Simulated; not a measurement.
This script makes vertical spin-state energies of C3H6Si, SMILES CC#C[SiH3] with the program's Python interface.

The script, `c3h6si_spin.py`:
```python
import dft


def main() -> None:
    geometry_ang = [
        ('C', (-0.7624, 1.7743, -1.0683)),
        ('C', (-0.2959, 0.6377, -0.3858)),
        ('C', (0.1009, -0.3257, 0.172)),
        ('Si', (0.8703, -1.8223, 1.0705)),
        ('H', (-0.1215, 2.6573, -0.9962)),
        ('H', (-1.7801, 2.1339, -0.6706)),
        ('H', (-0.9158, 1.6171, -2.143)),
        ('H', (0.2495, -3.0567, 0.4978)),
        ('H', (0.4621, -1.7595, 2.5616)),
        ('H', (2.276, -1.9071, 0.9649)),
    ]
    system = dft.Crystal.molecule()
    for symbol, xyz in geometry_ang:
        system = system.atom(symbol, xyz)

    model = (
        system.calculation()
        .basis(gaussian='6-31G*')
        .functional('pbe')
    )
    found = {}
    for unpaired in [0, 2]:
        data = model.spin('collinear', total=unpaired).run(threads=1).report
        s = unpaired / 2
        found[unpaired] = data['free_energy_ev']
        print(f'2S+1 = {unpaired + 1}: E = {found[unpaired]:.5f} eV, <S^2> = {abs(data["mean_field"]["state"]["spin_squared"]):.3f} (pure state {s * (s + 1):.2f})')
    lowest = min(found, key=found.get)
    for unpaired, e in found.items():
        print(f'multiplicity {unpaired + 1}: {(e - found[lowest]):.3f} eV above the lowest')


if __name__ == '__main__':
    main()
```

Which spin state is lowest at this geometry, and how far above lie the others?

In order: multiplicity 1 (+0.00 eV) and multiplicity 3 (+5.37 eV), all at the one geometry.

The run itself:

`python c3h6si_spin.py` gives:
```text
2S+1 = 1: E = -11075.24776 eV, <S^2> = 0.000 (pure state 0.00)
2S+1 = 3: E = -11069.87976 eV, <S^2> = 2.004 (pure state 2.00)
multiplicity 1: 0.000 eV above the lowest
multiplicity 3: 5.368 eV above the lowest
```

What to keep in mind:
- These settings explore the input space; basis and method may be short of convergence.
- The geometry is a force-field or estimated start, not a minimum of this method, and the basis set is short of its limit. All parts are taken at fixed geometry, without zero-point energy.
- It ran for 22 s on 1 thread of Arm Neoverse V1, with other jobs on the host, peak memory 0.22 GiB.
